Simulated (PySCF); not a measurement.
**BH9N2Si (SMILES N[SiH2][BH2-][NH3+]): HF/aug-cc-pVDZ (density fitting with def2-svp-ri, max memory mb 1860)**

Aim: the vertical ionisation energy of BH9N2Si at HF/aug-cc-pVDZ (density fitting with def2-svp-ri, max memory mb 1860), from 2 runs. The job is set up through a Python script.

Program for the calculation: PySCF 2.14.0.

## 1. The molecule

BH9N2Si has 13 atoms, charge 0, and is taken as a singlet. SMILES: `N[SiH2][BH2-][NH3+]`. Geometry: a GFN2-xTB relaxation, a rough one for these elements and not checked as a minimum.

Bond lengths: N1–Si2 1.749 Å, Si2–B3 1.971 Å, B3–N4 1.665 Å, N1–H5 1.007 Å, N1–H6 1.007 Å, Si2–H7 1.509 Å, Si2–H8 1.473 Å, B3–H9 1.194 Å, B3–H10 1.196 Å, N4–H11 1.015 Å, N4–H12 1.014 Å, N4–H13 1.014 Å. Some angles: N1–Si2–B3 111.3°, Si2–B3–N4 107.5°, N1–Si2–H7 107.4°, N1–Si2–H8 101.0°, B3–Si2–H7 112.3°, B3–Si2–H8 121.2°, Si2–N1–H5 117.6°, Si2–N1–H6 119.8°, Si2–B3–H9 115.8°, Si2–B3–H10 113.1°.

## 2. The energy at HF/aug-cc-pVDZ (density fitting with def2-svp-ri, max memory mb 1860)

run.py reads:

```python
from pyscf import gto, scf

system = gto.Mole()
system.atom = '''
N       -1.949490       0.538890      -0.362940
Si      -0.744780      -0.668930      -0.746640
B        0.634190      -0.777740       0.657460
N        1.502280       0.641950       0.616110
H       -2.710690       0.660100      -1.010830
H       -1.661690       1.445730      -0.033000
H       -0.163760      -0.313330      -2.093610
H       -1.599270      -1.825060      -1.069490
H        0.229830      -0.847700       1.778470
H        1.450750      -1.626680       0.448950
H        2.268430       0.593170       1.279390
H        0.882960       1.406520       0.859440
H        1.861230       0.773090      -0.323310
'''
system.verbose = 4
system.basis = 'aug-cc-pvdz'
system.max_memory = 1860
system.build()

mf = scf.RHF(system)
mf = mf.density_fit(auxbasis='def2-svp-ri')
mf.conv_tol = 1e-10
mf.kernel()
if not mf.converged:
    mf = mf.newton().run(mf.mo_coeff, mf.mo_occ)

energy = mf.e_tot
print('E(%s) = %.9f' % ('HF', energy))
```

Started as:

```console
OMP_NUM_THREADS=1 python run.py
```

Log:

```text
PySCF version 2.14.0

[INPUT] num. atoms = 13
[INPUT] num. electrons = 42
[INPUT] charge = 0
[INPUT] spin (= nelec alpha-beta = 2S) = 0
[INPUT] symmetry False subgroup None
[INPUT] Mole.unit = angstrom
[INPUT] Symbol           X                Y                Z      unit          X                Y                Z       unit  Magmom
[INPUT]  1 N     -1.949490000000   0.538890000000  -0.362940000000 AA   -3.684002182578   1.018354511267  -0.685857199650 Bohr   0.0
[INPUT]  2 Si    -0.744780000000  -0.668930000000  -0.746640000000 AA   -1.407430223054  -1.264094496505  -1.410945113645 Bohr   0.0
[INPUT]  3 B      0.634190000000  -0.777740000000   0.657460000000 AA    1.198445410938  -1.469715596119   1.242419337857 Bohr   0.0
[INPUT]  4 N      1.502280000000   0.641950000000   0.616110000000 AA    2.838897762412   1.213109685665   1.164279162606 Bohr   0.0
[INPUT]  5 H     -2.710690000000   0.660100000000  -1.010830000000 AA   -5.122461708597   1.247408214825  -1.910191858494 Bohr   0.0
[INPUT]  6 H     -1.661690000000   1.445730000000  -0.033000000000 AA   -3.140139003929   2.732033750067  -0.062360962111 Bohr   0.0
[INPUT]  7 H     -0.163760000000  -0.313330000000  -2.093610000000 AA   -0.309461550159  -0.592107886610  -3.956349511651 Bohr   0.0
[INPUT]  8 H     -1.599270000000  -1.825060000000  -1.069490000000 AA   -3.022182299233  -3.448863560899  -2.021043192961 Bohr   0.0
[INPUT]  9 H      0.229830000000  -0.847700000000   1.778470000000 AA    0.434315755209  -1.601920835794   3.360821220755 Bohr   0.0
[INPUT] 10 H      1.450750000000  -1.626680000000   0.448950000000 AA    2.741520175213  -3.073979692307   0.848392543623 Bohr   0.0
[INPUT] 11 H      2.268430000000   0.593170000000   1.279390000000 AA    4.286711432747   1.120928845308   2.417696706507 Bohr   0.0
[INPUT] 12 H      0.882960000000   1.406520000000   0.859440000000 AA    1.668552578946   2.657937588723   1.624106220496 Bohr   0.0
[INPUT] 13 H      1.861230000000   0.773090000000  -0.323310000000 AA    3.517214954824   1.460928369640  -0.610967353333 Bohr   0.0

nuclear repulsion = 169.840352805239
number of shells = 77
number of NR pGTOs = 254
number of NR cGTOs = 177
basis = aug-cc-pvdz
ecp = {}

******** <class 'pyscf.df.df_jk.DFRHF'> ********
method = DFRHF
initial guess = minao
damping factor = 0
level_shift factor = 0
DIIS = <class 'pyscf.scf.diis.CDIIS'>
diis_start_cycle = 1
diis_space = 8
diis_damp = 0
SCF conv_tol = 1e-10
SCF conv_tol_grad = None
SCF max_cycles = 50
direct_scf = False
Set gradient conv threshold to 1e-05
Initial guess from minao.
******** <class 'pyscf.df.df.DF'> ********
auxbasis = def2-svp-ri
init E= -427.792988841661
  HOMO = -0.260311226901616  LUMO = 0.0149377758322604  gap/eV = 7.48991
cycle= 1 E= -427.477525163179  delta_E= 0.315  |g|= 0.434  |ddm|= 4.43
  HOMO = -0.329437878805332  LUMO = 0.00210961665249076  gap/eV = 9.02187
cycle= 2 E= -427.537790086166  delta_E= -0.0603  |g|= 0.175  |ddm|= 1.03
  HOMO = -0.353497774707756  LUMO = 0.0135274226733317  gap/eV = 9.98726
cycle= 3 E= -427.545238841149  delta_E= -0.00745  |g|= 0.0563  |ddm|= 0.327
  HOMO = -0.351987401637269  LUMO = 0.0157633922534046  gap/eV = 10.00701
cycle= 4 E= -427.54629479462  delta_E= -0.00106  |g|= 0.00981  |ddm|= 0.153
  HOMO = -0.352144755751139  LUMO = 0.0155163703026679  gap/eV = 10.00457
cycle= 5 E= -427.546341232315  delta_E= -4.64e-05  |g|= 0.00305  |ddm|= 0.0416
  HOMO = -0.352298799839089  LUMO = 0.0155459457358256  gap/eV = 10.00957
cycle= 6 E= -427.546346421508  delta_E= -5.19e-06  |g|= 0.00104  |ddm|= 0.0105
  HOMO = -0.352407889989889  LUMO = 0.0155680299871004  gap/eV = 10.01313
cycle= 7 E= -427.546346974107  delta_E= -5.53e-07  |g|= 0.000305  |ddm|= 0.00396
  HOMO = -0.352381716763572  LUMO = 0.0155859291525173  gap/eV = 10.01291
cycle= 8 E= -427.546347027397  delta_E= -5.33e-08  |g|= 6.47e-05  |ddm|= 0.00113
  HOMO = -0.352394720892468  LUMO = 0.0155854293589437  gap/eV = 10.01325
cycle= 9 E= -427.546347030478  delta_E= -3.08e-09  |g|= 1.79e-05  |ddm|= 0.000341
  HOMO = -0.352391806422633  LUMO = 0.0155861144885057  gap/eV = 10.01319
cycle= 10 E= -427.546347030733  delta_E= -2.56e-10  |g|= 5.17e-06  |ddm|= 6.93e-05
  HOMO = -0.352391825263376  LUMO = 0.0155860170342095  gap/eV = 10.01319
cycle= 11 E= -427.546347030764  delta_E= -3.02e-11  |g|= 1.34e-06  |ddm|= 2.3e-05
  HOMO = -0.352391785745577  LUMO = 0.0155860050108618  gap/eV = 10.01319
Extra cycle  E= -427.546347030763  delta_E= 9.09e-13  |g|= 6.16e-07  |ddm|= 4.88e-06
converged SCF energy = -427.546347030763
E(HF) = -427.546347031
```

It took 2.1 s on 1 thread of Arm Neoverse V2, shared host; peak memory 0.18 GiB.

## 3. The doublet cation

run.py reads:

```python
from pyscf import gto

system = gto.M(
    atom=[
    ('N', (-1.949490, 0.538890, -0.362940)),
    ('Si', (-0.744780, -0.668930, -0.746640)),
    ('B', (0.634190, -0.777740, 0.657460)),
    ('N', (1.502280, 0.641950, 0.616110)),
    ('H', (-2.710690, 0.660100, -1.010830)),
    ('H', (-1.661690, 1.445730, -0.033000)),
    ('H', (-0.163760, -0.313330, -2.093610)),
    ('H', (-1.599270, -1.825060, -1.069490)),
    ('H', (0.229830, -0.847700, 1.778470)),
    ('H', (1.450750, -1.626680, 0.448950)),
    ('H', (2.268430, 0.593170, 1.279390)),
    ('H', (0.882960, 1.406520, 0.859440)),
    ('H', (1.861230, 0.773090, -0.323310)),
],
    max_memory=1860,
    basis='aug-cc-pvdz',
    verbose=3,
    spin=1,
    charge=1,
)

hf = system.UHF()
hf = hf.density_fit(auxbasis='def2-svp-ri')
hf.conv_tol = 1e-10
hf.kernel()
if not hf.converged:
    hf = hf.newton().run(hf.mo_coeff, hf.mo_occ)

energy = hf.e_tot
print(f'total energy: {energy:.8f} hartree')
```

Started as:

```console
OMP_NUM_THREADS=1 python run.py
```

Log:

```text
converged SCF energy = -427.237588861611  <S^2> = 0.79393114  2S+1 = 2.043459
total energy: -427.23758886 hartree
```

Run time: 6.9 s. Hardware: 1 thread of Arm Neoverse V2, shared host; peak memory 0.27 GiB.

## 4. Results

At HF/aug-cc-pVDZ (density fitting with def2-svp-ri, max memory mb 1860):

| quantity | value |
| --- | --- |
| singlet BH9N2Si: total energy | -427.54635 Eh |
| singlet BH9N2Si: dipole moment | 5.95 D |
| singlet BH9N2Si: HOMO energy | -9.59 eV |
| singlet BH9N2Si: LUMO energy | 0.42 eV |
| singlet BH9N2Si: HOMO–LUMO gap | 10.01 eV |
| doublet cation: total energy | -427.23759 Eh |
| doublet cation: HOMO energy (highest over α and β) | -14.43 eV |
| doublet cation: LUMO energy (lowest over α and β) | -7.24 eV |
| doublet cation: ⟨S²⟩ | 0.794 |
| vertical ionisation energy (to the doublet cation) | 8.402 eV |

The vertical ionisation energy comes to 8.40 eV (194 kcal/mol). −ε(HOMO) before ionisation, 9.59 eV, is 1.19 eV above this ionisation energy. Mulliken charges (singlet BH9N2Si) run from -0.86 on B3 to +0.68 on Si2; in a basis this large or diffuse they mean little. Mulliken charges (doublet cation) run from -0.72 on B3 to +0.89 on Si2; in a basis this large or diffuse they mean little.
